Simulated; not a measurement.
# Be4B: a trial structure relaxed, part 2 of 2

Aim: relax Be4B from this start, random cell without symmetry, and see where it ends.

DFT PBE, scalar-relativistic, plane waves, PAW. Earlier steps stand in the parts before.

## 3. Relaxing cell and atoms

File input.yaml:

```yaml
crystal:
  lattice:
    - [3.6982664261, -1.153305783, 0.0]
    - [3.6982664261, 1.153305783, 0.0]
    - [-1.7299488697, 0.0, 4.5490036764]
  atoms:
    - { symbol: Be, position: [0.9509278824, 0.9509278824, 0.5447605144] }
    - { symbol: Be, position: [0.2835057452, 0.2835057452, 0.1625572883] }
    - { symbol: Be, position: [0.960141308, 0.960141308, 0.9851828934] }
    - { symbol: Be, position: [0.6360392001, 0.6360392001, 0.3960161524] }
    - { symbol: B, position: [0.6387926724, 0.6387926724, 0.8245072309] }
basis:
  ecutwfc: 420
kpoints:
  mp_grid: { grid: [16, 16, 8] }
hamiltonian:
  xc: pbe
scf:
  occupations: { method: gaussian, width: 0.1 }
output:
  forces: true
  stress: true
  eigenvalues: true
relax:
  adjacent_minimum: "off"
  f_tol: 0.01
  max_steps: 80
  cell: { stress_tol: 0.05 }
```

On the command line:

```bash
> dft run input.yaml --threads 1 --pin off --max-ram 2560MiB --backend cpu --events-out ev --progress --plain --runs-dir out
```

The program printed:

```text
Warning: RAYON_NUM_THREADS=1 ignored (pool sized by the plan → 1); use --threads N
Engine: dft, aarch64-unknown-linux-gnu
Pseudopotentials: kind: paw
Pseudopotential: Be, paw, valence charge 2, recommended cutoff 420 eV (normal), Be.paw
Pseudopotential: B, paw, valence charge 3, recommended cutoff 420 eV (normal), B.paw
Functional definition: PBE
  parameter kappa = 0.804
  parameter beta = 0.06672455060314922
  exchange = pbe_x(kappa = kappa, mu = beta*pi^2/3)
  correlation = pbe_c(beta = beta)
Crystal: 5 atoms, lattice volume = 38.805 Å³
Basis set: ecut = 420 eV, 757 PW (Γ), exchange–correlation on 54×54×72 points (8 copies of the dense FFT grid, shifted against one another)
Bands: 11, of which v1, the nominal top of the filled ones, is band 6 counted from 1 (5 counted from 0)
Symmetry: 2 space group operations
Space group: Cm (ITA 8), of the structure as read, at distance tolerance 3.4e-5 Å
k-points: 554 of 2048 (time reversal used)
Non-local potential: Be, projectors of the file, l = 0: 2, l = 1: 2, l = 2: 1
Non-local potential: B, projectors of the file, l = 0: 2, l = 1: 2, l = 2: 1
PAW form: soft (Blöchl's): semilocal exchange-correlation on the pseudo side does not see the compensation charge
PAW one-centre angular grid: Be, 110 points (default); XC on 64 Gauss nodes
PAW one-centre angular grid: B, 110 points (default); XC on 64 Gauss nodes
Initial density: superposition of atomic densities (neutral atoms: chi_scale 0, normalization atom), corrected by the library's trained network
Initial wavefunctions: pseudopotential atomic-orbital guess
Functional: x = pbe(κ = 0.804, μ = 0.2195149727645171), c = pbe(β = 0.06672455060314922)
SCF iter   1: F=—  HF=-525.883092 eV  |F-HF|=—  |Δ(HF+E_count)|=         —  Δρ=4.35e-3  dr2=1.71e-2  ethr=1.77e-3  ⟨swp⟩=5.1  Hψ=41466  notcnv=0
preconditioner: auto → none  [metal: Δε(μ)=0.006 eV  Ē_g=10.231 eV  σ=0.100 eV  W_gap=0.03  n_scr=6 (ndim 8)  ℏωp=19.8 eV  f_vac=0.000  D(μ)=0.87/eV (n_scr^D=6)  sad-step TF]
SCF iter   2: F=—  HF=-525.880441 eV  |F-HF|=—  |Δ(HF+E_count)|=   2.65e-3  Δρ=2.52e-3  dr2=5.67e-3  ethr=1.56e-4  ⟨swp⟩=1.0  Hψ=10526  notcnv=0
SCF iter   3: F=—  HF=-525.878939 eV  |F-HF|=—  |Δ(HF+E_count)|=   1.50e-3  Δρ=4.98e-4  dr2=2.20e-4  ethr=5.15e-5  ⟨swp⟩=2.5  Hψ=7679  notcnv=0
SCF iter   4: F=—  HF=-525.878883 eV  |F-HF|=—  |Δ(HF+E_count)|=   5.58e-5  Δρ=1.54e-4  dr2=2.00e-5  ethr=2.00e-6  ⟨swp⟩=2.4  Hψ=8363  notcnv=0
SCF iter   5: F=—  HF=-525.878893 eV  |F-HF|=—  |Δ(HF+E_count)|=   1.01e-5  Δρ=4.98e-5  dr2=2.20e-6  ethr=1.82e-7  ⟨swp⟩=2.3  Hψ=7380  notcnv=0
SCF iter   6: F=-525.878893 eV  HF=-525.878893 eV  |F-HF|=1.62e-8  |Δ(HF+E_count)|=   6.71e-7  Δρ=1.42e-5  dr2=5.21e-8  ethr=9.09e-10  ⟨swp⟩=6.5  Hψ=30107  notcnv=0
SCF 1 converged in 6 iterations: F = -525.878893 eV  dr2 = 5.21e-8
relax step   1: F+E_penalty+E_count = -525.87889263 eV  Δ(F+E_penalty+E_count) = +0.000e0 eV  max|allowed force component| = 5.546e-2 eV/Å  Δτ_max = 0.0000 Å  P = +0.156 GPa  Ω = 38.805 Å³  (6 SCF iters, dr2 threshold 1.00e-7 eV, accepted)
Crystal: 5 atoms, lattice volume = 38.852 Å³
Basis set: ecut = 420 eV, 759 PW (Γ), exchange–correlation on 54×54×72 points (8 copies of the dense FFT grid, shifted against one another)
Initial density: handed on by an earlier stage of this run
Initial wavefunctions: those handed on with the density
iter 1 solved again at ethr=2.68e-6 eV; its pass at ethr=3.10e-3 eV (dr2=2.94e-4 eV) is discarded
SCF iter   1: F=—  HF=-525.884004 eV  |F-HF|=—  |Δ(HF+E_count)|=         —  Δρ=6.73e-4  dr2=2.84e-4  ethr=2.68e-6  ⟨swp⟩=2.6  Hψ=44935  notcnv=0
preconditioner: auto → none  [metal: Δε(μ)=0.005 eV  Ē_g=10.222 eV  σ=0.100 eV  W_gap=0.03  n_scr=6 (ndim 8)  ℏωp=19.8 eV  f_vac=0.000  D(μ)=0.75/eV (n_scr^D=6)]
SCF iter   2: F=—  HF=-525.883974 eV  |F-HF|=—  |Δ(HF+E_count)|=   3.00e-5  Δρ=3.69e-4  dr2=1.11e-4  ethr=2.58e-6  ⟨swp⟩=2.3  Hψ=8259  notcnv=0
SCF iter   3: F=—  HF=-525.883950 eV  |F-HF|=—  |Δ(HF+E_count)|=   2.43e-5  Δρ=1.82e-4  dr2=1.23e-5  ethr=1.01e-6  ⟨swp⟩=2.3  Hψ=8153  notcnv=0
SCF iter   4: F=—  HF=-525.883948 eV  |F-HF|=—  |Δ(HF+E_count)|=   2.04e-6  Δρ=4.25e-5  dr2=6.53e-7  ethr=1.12e-7  ⟨swp⟩=1.1  Hψ=6234  notcnv=0
SCF iter   5: F=-525.883948 eV  HF=-525.883948 eV  |F-HF|=1.27e-8  |Δ(HF+E_count)|=   9.12e-8  Δρ=8.68e-6  dr2=3.14e-8  ethr=4.55e-9  ⟨swp⟩=4.4  Hψ=21009  notcnv=0
SCF 2 converged in 5 iterations: F = -525.883948 eV  dr2 = 3.14e-8
relax step   2: F+E_penalty+E_count = -525.88394760 eV  Δ(F+E_penalty+E_count) = -5.055e-3 eV  max|allowed force component| = 2.024e-2 eV/Å  Δτ_max = 0.0021 Å  P = +0.104 GPa  Ω = 38.852 Å³  energy of the carried Pulay correction = -2.591e-5 eV  (5 SCF iters, dr2 threshold 5.00e-7 eV, accepted)
Crystal: 5 atoms, lattice volume = 38.920 Å³
Basis set: ecut = 420 eV, 755 PW (Γ), exchange–correlation on 54×54×72 points (8 copies of the dense FFT grid, shifted against one another)
iter 1 solved again at ethr=1.02e-5 eV; its pass at ethr=3.10e-3 eV (dr2=1.13e-3 eV) is discarded
SCF iter   1: F=—  HF=-525.885909 eV  |F-HF|=—  |Δ(HF+E_count)|=         —  Δρ=1.33e-3  dr2=1.14e-3  ethr=1.02e-5  ⟨swp⟩=2.2  Hψ=44977  notcnv=0
preconditioner: auto → none  [metal: Δε(μ)=0.005 eV  Ē_g=10.206 eV  σ=0.100 eV  W_gap=0.03  n_scr=6 (ndim 8)  ℏωp=19.7 eV  f_vac=0.000  D(μ)=0.63/eV (n_scr^D=2)]
SCF iter   2: F=—  HF=-525.885619 eV  |F-HF|=—  |Δ(HF+E_count)|=   2.91e-4  Δρ=5.70e-4  dr2=2.06e-4  ethr=1.02e-5  ⟨swp⟩=2.5  Hψ=8344  notcnv=0
SCF iter   3: F=—  HF=-525.885593 eV  |F-HF|=—  |Δ(HF+E_count)|=   2.52e-5  Δρ=2.97e-4  dr2=4.84e-5  ethr=1.87e-6  ⟨swp⟩=2.4  Hψ=8117  notcnv=0
SCF iter   4: F=—  HF=-525.885585 eV  |F-HF|=—  |Δ(HF+E_count)|=   8.74e-6  Δρ=1.29e-4  dr2=6.34e-6  ethr=4.40e-7  ⟨swp⟩=1.3  Hψ=6810  notcnv=0
SCF iter   5: F=—  HF=-525.885584 eV  |F-HF|=—  |Δ(HF+E_count)|=   9.81e-7  Δρ=3.55e-5  dr2=5.78e-7  ethr=5.77e-8  ⟨swp⟩=1.5  Hψ=7168  notcnv=0
SCF iter   6: F=-525.885584 eV  HF=-525.885584 eV  |F-HF|=3.12e-9  |Δ(HF+E_count)|=   9.24e-8  Δρ=8.60e-6  dr2=1.50e-8  ethr=4.55e-9  ⟨swp⟩=4.1  Hψ=17585  notcnv=0
SCF 3 converged in 6 iterations: F = -525.885584 eV  dr2 = 1.50e-8
relax step   3: F+E_penalty+E_count = -525.88558363 eV  Δ(F+E_penalty+E_count) = -1.636e-3 eV  max|allowed force component| = 4.634e-2 eV/Å  Δτ_max = 0.0064 Å  P = +0.050 GPa  Ω = 38.920 Å³  energy of the carried Pulay correction = -6.345e-5 eV  (6 SCF iters, dr2 threshold 5.00e-7 eV, accepted)
Crystal: 5 atoms, lattice volume = 38.889 Å³
iter 1 solved again at ethr=5.93e-6 eV; its pass at ethr=3.10e-3 eV (dr2=6.53e-4 eV) is discarded
SCF iter   1: F=—  HF=-525.886395 eV  |F-HF|=—  |Δ(HF+E_count)|=         —  Δρ=1.04e-3  dr2=6.93e-4  ethr=5.93e-6  ⟨swp⟩=2.4  Hψ=44597  notcnv=0
preconditioner: auto → none  [metal: Δε(μ)=0.007 eV  Ē_g=10.207 eV  σ=0.100 eV  W_gap=0.04  n_scr=6 (ndim 8)  ℏωp=19.7 eV  f_vac=0.000  D(μ)=0.60/eV (n_scr^D=2)]
SCF iter   2: F=—  HF=-525.886161 eV  |F-HF|=—  |Δ(HF+E_count)|=   2.34e-4  Δρ=3.32e-4  dr2=4.30e-5  ethr=5.93e-6  ⟨swp⟩=2.4  Hψ=8811  notcnv=0
SCF iter   3: F=—  HF=-525.886169 eV  |F-HF|=—  |Δ(HF+E_count)|=   8.35e-6  Δρ=1.58e-4  dr2=1.45e-5  ethr=3.91e-7  ⟨swp⟩=2.5  Hψ=8344  notcnv=0
SCF iter   4: F=—  HF=-525.886167 eV  |F-HF|=—  |Δ(HF+E_count)|=   2.43e-6  Δρ=7.11e-5  dr2=1.72e-6  ethr=1.32e-7  ⟨swp⟩=2.3  Hψ=8033  notcnv=0
SCF iter   5: F=-525.886167 eV  HF=-525.886167 eV  |F-HF|=9.00e-10  |Δ(HF+E_count)|=   4.99e-8  Δρ=1.90e-5  dr2=8.53e-8  ethr=4.55e-9  ⟨swp⟩=5.0  Hψ=29142  notcnv=0
SCF 4 converged in 5 iterations: F = -525.886167 eV  dr2 = 8.53e-8
relax step   4: F+E_penalty+E_count = -525.88616678 eV  Δ(F+E_penalty+E_count) = -5.832e-4 eV  max|allowed force component| = 4.244e-2 eV/Å  Δτ_max = 0.0110 Å  P = +0.018 GPa  Ω = 38.889 Å³  energy of the carried Pulay correction = -4.627e-5 eV  (5 SCF iters, dr2 threshold 5.00e-7 eV, accepted)
Crystal: 5 atoms, lattice volume = 38.903 Å³
iter 1 solved again at ethr=1.68e-6 eV; its pass at ethr=3.10e-3 eV (dr2=1.85e-4 eV) is discarded
SCF iter   1: F=—  HF=-525.886497 eV  |F-HF|=—  |Δ(HF+E_count)|=         —  Δρ=5.18e-4  dr2=1.97e-4  ethr=1.68e-6  ⟨swp⟩=2.4  Hψ=42496  notcnv=0
preconditioner: auto → none  [metal: Δε(μ)=0.006 eV  Ē_g=10.207 eV  σ=0.100 eV  W_gap=0.04  n_scr=6 (ndim 8)  ℏωp=19.7 eV  f_vac=0.000  D(μ)=0.62/eV (n_scr^D=2)]
SCF iter   2: F=—  HF=-525.886454 eV  |F-HF|=—  |Δ(HF+E_count)|=   4.29e-5  Δρ=2.02e-4  dr2=3.04e-5  ethr=1.68e-6  ⟨swp⟩=2.3  Hψ=8242  notcnv=0
SCF iter   3: F=—  HF=-525.886448 eV  |F-HF|=—  |Δ(HF+E_count)|=   6.05e-6  Δρ=9.90e-5  dr2=5.07e-6  ethr=2.76e-7  ⟨swp⟩=2.3  Hψ=8190  notcnv=0
SCF iter   4: F=—  HF=-525.886447 eV  |F-HF|=—  |Δ(HF+E_count)|=   8.28e-7  Δρ=4.42e-5  dr2=5.82e-7  ethr=4.61e-8  ⟨swp⟩=1.4  Hψ=6995  notcnv=0
SCF iter   5: F=-525.886447 eV  HF=-525.886447 eV  |F-HF|=6.73e-8  |Δ(HF+E_count)|=  4.25e-10  Δρ=1.39e-5  dr2=1.10e-7  ethr=3.37e-9  ⟨swp⟩=4.2  Hψ=18367  notcnv=0
SCF 5 converged in 5 iterations: F = -525.886447 eV  dr2 = 1.10e-7
relax step   5: F+E_penalty+E_count = -525.88644733 eV  Δ(F+E_penalty+E_count) = -2.805e-4 eV  max|allowed force component| = 9.490e-3 eV/Å  Δτ_max = 0.0063 Å  P = -0.036 GPa  Ω = 38.903 Å³  energy of the carried Pulay correction = -5.438e-5 eV  (5 SCF iters, dr2 threshold 3.70e-7 eV, accepted)
Crystal: 5 atoms, lattice volume = 38.896 Å³
iter 1 solved again at ethr=1.37e-7 eV; its pass at ethr=3.10e-3 eV (dr2=1.50e-5 eV) is discarded
SCF iter   1: F=—  HF=-525.886461 eV  |F-HF|=—  |Δ(HF+E_count)|=         —  Δρ=1.56e-4  dr2=1.59e-5  ethr=1.37e-7  ⟨swp⟩=2.3  Hψ=42686  notcnv=0
preconditioner: auto → none  [metal: Δε(μ)=0.003 eV  Ē_g=10.208 eV  σ=0.100 eV  W_gap=0.02  n_scr=6 (ndim 8)  ℏωp=19.7 eV  f_vac=0.000  D(μ)=0.62/eV (n_scr^D=2)]
SCF iter   2: F=—  HF=-525.886467 eV  |F-HF|=—  |Δ(HF+E_count)|=   6.14e-6  Δρ=5.83e-5  dr2=1.79e-6  ethr=1.37e-7  ⟨swp⟩=2.6  Hψ=8471  notcnv=0
SCF iter   3: F=—  HF=-525.886467 eV  |F-HF|=—  |Δ(HF+E_count)|=   2.45e-7  Δρ=2.91e-5  dr2=5.82e-7  ethr=1.62e-8  ⟨swp⟩=2.3  Hψ=8009  notcnv=0
SCF iter   4: F=-525.886467 eV  HF=-525.886467 eV  |F-HF|=1.66e-8  |Δ(HF+E_count)|=   1.15e-7  Δρ=1.09e-5  dr2=4.42e-8  ethr=1.13e-9  ⟨swp⟩=2.9  Hψ=20723  notcnv=0
SCF 6 converged in 4 iterations: F = -525.886467 eV  dr2 = 4.42e-8
relax step   6: F+E_penalty+E_count = -525.88646683 eV  Δ(F+E_penalty+E_count) = -1.949e-5 eV  max|allowed force component| = 9.392e-3 eV/Å  Δτ_max = 0.0024 Å  P = -0.015 GPa  Ω = 38.896 Å³  energy of the carried Pulay correction = -5.027e-5 eV  (4 SCF iters, dr2 threshold 1.25e-7 eV, accepted)
Crystal: 5 atoms, lattice volume = 38.894 Å³
iter 1 solved again at ethr=4.01e-8 eV; its pass at ethr=3.10e-3 eV (dr2=4.41e-6 eV) is discarded
SCF iter   1: F=—  HF=-525.886472 eV  |F-HF|=—  |Δ(HF+E_count)|=         —  Δρ=8.64e-5  dr2=4.72e-6  ethr=4.01e-8  ⟨swp⟩=2.2  Hψ=42801  notcnv=0
preconditioner: auto → none  [metal: Δε(μ)=0.006 eV  Ē_g=10.208 eV  σ=0.100 eV  W_gap=0.04  n_scr=6 (ndim 8)  ℏωp=19.7 eV  f_vac=0.000  D(μ)=0.62/eV (n_scr^D=2)]
SCF iter   2: F=—  HF=-525.886482 eV  |F-HF|=—  |Δ(HF+E_count)|=   1.01e-5  Δρ=2.95e-5  dr2=3.11e-7  ethr=4.01e-8  ⟨swp⟩=2.5  Hψ=8768  notcnv=0
SCF iter   3: F=—  HF=-525.886482 eV  |F-HF|=—  |Δ(HF+E_count)|=   4.84e-8  Δρ=1.14e-5  dr2=4.93e-8  ethr=2.83e-9  ⟨swp⟩=2.0  Hψ=8651  notcnv=0
SCF iter   4: F=-525.886482 eV  HF=-525.886482 eV  |F-HF|=1.02e-8  |Δ(HF+E_count)|=   2.86e-9  Δρ=4.05e-6  dr2=1.38e-8  ethr=1.32e-10  ⟨swp⟩=4.1  Hψ=17444  notcnv=0
SCF 7 converged in 4 iterations: F = -525.886482 eV  dr2 = 1.38e-8
relax step   7: F+E_penalty+E_count = -525.88648160 eV  Δ(F+E_penalty+E_count) = -1.477e-5 eV  max|allowed force component| = 1.027e-3 eV/Å  Δτ_max = 0.0015 Å  P = -0.000 GPa  Ω = 38.894 Å³  energy of the carried Pulay correction = -4.933e-5 eV  (4 SCF iters, dr2 threshold 1.45e-8 eV, accepted)
Initial wavefunctions: pseudopotential atomic-orbital guess (no wavefunctions were taken with the density)
iter 1 solved again at ethr=2.29e-8 eV; its pass at ethr=3.10e-3 eV (dr2=2.52e-6 eV) is discarded
SCF iter   1: F=—  HF=-525.886586 eV  |F-HF|=—  |Δ(HF+E_count)|=         —  Δρ=3.15e-5  dr2=5.13e-8  ethr=2.29e-8  ⟨swp⟩=3.3  Hψ=58182  notcnv=0
preconditioner: auto → none  [metal: Δε(μ)=0.007 eV  Ē_g=10.208 eV  σ=0.100 eV  W_gap=0.04  n_scr=6 (ndim 8)  ℏωp=19.7 eV  f_vac=0.000  D(μ)=0.62/eV (n_scr^D=2)]
SCF iter   2: F=—  HF=-525.886598 eV  |F-HF|=—  |Δ(HF+E_count)|=   1.18e-5  Δρ=1.62e-5  dr2=1.59e-8  ethr=4.66e-10  ⟨swp⟩=2.3  Hψ=8977  notcnv=0
SCF iter   3: F=—  HF=-525.886598 eV  |F-HF|=—  |Δ(HF+E_count)|=   5.70e-8  Δρ=7.41e-6  dr2=5.77e-9  ethr=1.45e-10  ⟨swp⟩=2.4  Hψ=8596  notcnv=0
SCF iter   4: F=—  HF=-525.886598 eV  |F-HF|=—  |Δ(HF+E_count)|=   1.36e-8  Δρ=3.55e-7  dr2=1.03e-10  ethr=5.24e-11  ⟨swp⟩=2.3  Hψ=9121  notcnv=0
SCF iter   5: F=-525.886598 eV  HF=-525.886598 eV  |F-HF|=3.64e-12  |Δ(HF+E_count)|=  2.30e-11  Δρ=1.84e-7  dr2=1.03e-11  ethr=1.00e-12  ⟨swp⟩=4.0  Hψ=16912  notcnv=0
SCF 8 converged in 5 iterations: F = -525.886598 eV  dr2 = 1.03e-11
relax step   8: F+E_penalty+E_count = -525.88659790 eV  Δ(F+E_penalty+E_count) = -1.163e-4 eV  max|allowed force component| = 1.075e-3 eV/Å  Δτ_max = 0.0000 Å  P = +0.001 GPa  Ω = 38.894 Å³  stress off target by 2.53e-2 GPa  SCF on the basis re-selected at this cell (its energy is not comparable with the rows above)  (5 SCF iters)
basis re-selected at this cell: Δ(F+E_penalty+E_count) = -1.163e-4 eV, ΔP = +0.001 GPa vs the last step (what re-selecting the basis moved, of the pressure what is left beyond the Pulay correction that the steps carried, after the strain that the cell walked since its last selection, with what the two solves' SCF thresholds leave and, on support functions, any second-order correction that the steps lacked; it is no measure of the basis error at this ecutwfc). This SCF's stress stands 2.53e-2 GPa from its target on what of the cell is left free (relax.cell.stress_tol is 5.00e-2 GPa) and its largest allowed force component is 1.07e-3 eV/Å (relax.f_tol is 1.00e-2 eV/Å): within both
SCF converged after 5 iterations
Free energy (F): -525.886598 eV
Harris-Foulkes:  -525.886598 eV  (|F-HF|=3.64e-12)
Internal energy: -525.883520 eV  (E = F + TS)
E sigma→0 (E₀):  -525.885059 eV
Entropy (-TS):   -0.003078 eV (-0.616 meV/atom)
Fermi energy:    8.322333 eV
--- Per-component energies (eV) ---
  E_band       = 32.005968
  E_kinetic    = 131.682270
  E_local      = -18.216278  (includes V_loc(G=0)·N_el)
  E_nonlocal   = 29.731949
  E_hartree    = 9.100691
  E_xc         = -110.980720
  E_vxc        = -121.023849  (∫ρ·V_xc dr)
  E_paw        = -316.894945  (= ΣΔE_a)
  E_vpaw       = -8.369510  (= ΣTr[D̂ρ^β])
  E_aug_tail   = -0.000005  (compensation charges beyond the density's cutoff)
  E_ewald      = -250.306480
  E_smearing   = -0.003078  (= −TS)
  E_closure    = -0.000000  (closes the sum)
  Σ components = -525.886598   (vs F -525.886598, Δ=0.00e0)
--- Forces (eV/Å), atoms counted from 1 ---
  atom   1  Be     0.00103547     0.00000000    -0.00030107
  atom   2  Be    -0.00107483     0.00000000     0.00073833
  atom   3  Be     0.00096605     0.00000000    -0.00045320
  atom   4  Be    -0.00045406     0.00000000    -0.00018961
  atom   5  B     -0.00047323     0.00000000     0.00020558
  max |Σ_I F_I| component: 6.01e-7 eV/Å
--- Stress (GPa, compression-positive) ---
        0.006834       0.000000      -0.015076
        0.000000       0.015167       0.000000
       -0.015077       0.000000      -0.018190
  P = ⅓ Tr σ = 0.0013 GPa (0.013 kbar)
--- Band table (eV; the first three rows and the last of 554) ---
  k-point 0: bands = ["-4.2507", "1.0089", "1.7096", "4.1058", "5.6300", "7.4756", "10.0405", "14.8821", "15.5748", "18.5065", "18.8591"]
  k-point 1: bands = ["-4.1846", "0.1551", "2.6868", "4.0398", "5.5810", "7.7515", "10.1059", "14.8701", "14.8938", "17.1526", "18.2483"]
  k-point 2: bands = ["-3.9980", "-0.8018", "3.7848", "4.1039", "5.5073", "8.3938", "10.2541", "13.6808", "14.8432", "15.4738", "16.8174"]
  k-point 553: bands = ["-2.8912", "-0.5866", "1.2618", "1.4775", "5.8279", "9.3787", "14.4691", "14.7357", "16.7949", "17.3703", "17.4343"]
--- Relaxed structure (7 steps of the walk, 7 accepted, 1 SCFs on fresh bases) ---
  F+E_penalty+E_count = -525.88659790 eV   max|allowed force component| = 1.075e-3 eV/Å   (the final SCF, on the basis selected at the relaxed cell)
  cell:  # Å, volume = 38.8941 Å³
    - [3.6646722970025403, -1.1717746866740149, -0.00898603010813109]
    - [3.6646722970025403, 1.1717746866740149, -0.008986030108131093]
    - [-1.7252875933947243, -6.3041670047524015e-18, 4.532939352888175]
  atoms:
    - { symbol: Be, position: [0.9517012822834785, 0.9517012822834785, 0.5454104489027785] }
    - { symbol: Be, position: [0.28409668610379285, 0.28409668610379285, 0.1631664688204759] }
    - { symbol: Be, position: [0.9589450415092403, 0.9589450415092403, 0.9843665480135841] }
    - { symbol: Be, position: [0.6352238560296704, 0.6352238560296704, 0.39491546884788936] }
    - { symbol: B, position: [0.6394399421738186, 0.6394399421738186, 0.8251651448152726] }
```

Wall time 4.2 min (1 thread of Arm Neoverse V1, shared host); peak memory 0.62 GiB.

Step by step:

| step | E - E(step 1) (eV/cell) | largest force component (eV/Å) | pressure (GPa) | volume (Å³) |
| --- | --- | --- | --- | --- |
| 1 | 0.0000 | 0.0555 | 0.16 | 38.81 |
| 2 | -0.0051 | 0.0202 | 0.10 | 38.85 |
| 3 | -0.0067 | 0.0463 | 0.05 | 38.92 |
| 4 | -0.0073 | 0.0424 | 0.02 | 38.89 |
| 5 | -0.0076 | 0.0095 | -0.04 | 38.90 |
| 6 | -0.0076 | 0.0094 | -0.01 | 38.90 |
| 7 | -0.0076 | 0.0010 | 0.00 | 38.89 |
| 8 | -0.0077 | 0.0011 | 0.00 | 38.89 |

Step 1 is the start. Step 8 repeats the geometry before it on a plane-wave basis chosen anew for that cell, so its energy need not be comparable with the rows above.

Lengths and angles in the start's conventional setting:

|  | before | after | change |
| --- | --- | --- | --- |
| a (Å) | 7.397 | 7.329 | -0.9 % |
| b (Å) | 2.307 | 2.344 | +1.6 % |
| c (Å) | 4.867 | 4.850 | -0.3 % |
| β (°) | 110.82 | 110.98 | +0.1 % |
| volume (Å³/atom) | 7.76 | 7.78 | +0.2 % |
| shortest distance (Å) | 1.942 | 1.942 | 0.0 % |
| space group (0.01 Å) | Cm | Cm | same |

Forces and stress were held to the start's 2 operations: a distortion of lower symmetry was not tested.

## 4. Changing settings: occupations.method cold, occupations.width 0.05

File input.yaml:

```yaml
crystal:
  lattice:
    - [3.664672297, -1.1717746867, -0.0089860301]
    - [3.664672297, 1.1717746867, -0.0089860301]
    - [-1.7252875934, 0.0, 4.5329393529]
  atoms:
    - { symbol: Be, position: [0.9517012823, 0.9517012823, 0.5454104489] }
    - { symbol: Be, position: [0.2840966861, 0.2840966861, 0.1631664688] }
    - { symbol: Be, position: [0.9589450415, 0.9589450415, 0.984366548] }
    - { symbol: Be, position: [0.635223856, 0.635223856, 0.3949154688] }
    - { symbol: B, position: [0.6394399422, 0.6394399422, 0.8251651448] }
basis:
  ecutwfc: 420
kpoints:
  mp_grid: { grid: [16, 16, 8] }
hamiltonian:
  xc: pbe
scf:
  occupations: { method: cold, width: 0.05 }
output:
  forces: true
  eigenvalues: true
  stress: true
```

On the command line:

```bash
> dft run input.yaml --threads 1 --pin off --max-ram 2560MiB --backend cpu --events-out ev --progress --plain --runs-dir out
```

The program printed (excerpt; [...] marks lines left out):

```text
Warning: RAYON_NUM_THREADS=1 ignored (pool sized by the plan → 1); use --threads N
[...]
[... 4 set-up lines as earlier in the session ...]
[...]
Crystal: 5 atoms, lattice volume = 38.894 Å³
Basis set: ecut = 420 eV, 757 PW (Γ), exchange–correlation on 54×54×72 points (8 copies of the dense FFT grid, shifted against one another)
Bands: 11, of which v1, the nominal top of the filled ones, is band 6 counted from 1 (5 counted from 0)
[... 2 set-up lines as earlier in the session ...]
k-points: 554 of 2048 (time reversal used)
[...]
SCF iter   1: F=—  HF=-525.888883 eV  |F-HF|=—  |Δ(HF+E_count)|=         —  Δρ=4.15e-3  dr2=1.61e-2  ethr=1.77e-3  ⟨swp⟩=5.6  Hψ=42306  notcnv=0
[...]
Free energy (F): -525.884976 eV
[...]
E sigma→0 (E₀):  -525.884974 eV
Entropy (-TS):   -0.000005 eV (-0.001 meV/atom)
Fermi energy:    8.316372 eV
[...]
--- Forces (eV/Å), atoms counted from 1 ---
  atom   1  Be    -0.00540564     0.00000000    -0.00391755
  atom   2  Be     0.00293131    -0.00000000     0.00099253
  atom   3  Be    -0.00601420     0.00000000    -0.00099314
  atom   4  Be     0.00324118    -0.00000000    -0.00187234
  atom   5  B      0.00523558     0.00000000     0.00578160
[...]
--- Stress (GPa, compression-positive) ---
       -0.004832       0.000000      -0.074717
        0.000000       0.032807      -0.000000
       -0.074714      -0.000000      -0.023238
  P = ⅓ Tr σ = 0.0016 GPa (0.016 kbar)
--- Band table (eV; the first three rows and the last of 554) ---
  k-point 0: bands = ["-4.2510", "1.0089", "1.7092", "4.1061", "5.6301", "7.4756", "10.0407", "14.8814", "15.5743", "18.5065", "18.8598"]
[...]
```

Run time: 29 s. Hardware: 1 thread of Arm Neoverse V1, shared host; peak memory 0.57 GiB.

```tsv
run	ending	energy change	pressure (GPa)	gap (eV)	force (eV/Å)	cycles	time
step 3	converged	0	0.0	0.00	0.00	-	4.2 min
variant	converged	0.0 meV/atom (σ→0)	0.0	0.00	0.01	6	29 s
```

Changing the smearing hardly moves the energy: 0.0 meV/atom.

## 5. Results

What follows sums up all 2 parts. Changes of volume or cell count from the first structure of part 1.

Formation energies count from the elements, computed with the same settings in runs not shown here.

| quantity | value |
| --- | --- |
| cell (conventional) | a = 7.329 Å, b = 2.344 Å, c = 4.850 Å, α = 90.00°, β = 110.98°, γ = 90.00° |
| space group | Cm (No. 8) |
| volume | 7.78 Å³/atom |
| gap on the mesh | none (metal) |
| formation energy from the elements | +0.218 eV/atom |

**Reading.** The structure ended in another space group than at the start: P1 to Cm. The formation energy of +0.22 eV/atom is positive, so the elements lie lower than this structure; another structure of the compound can lie lower.
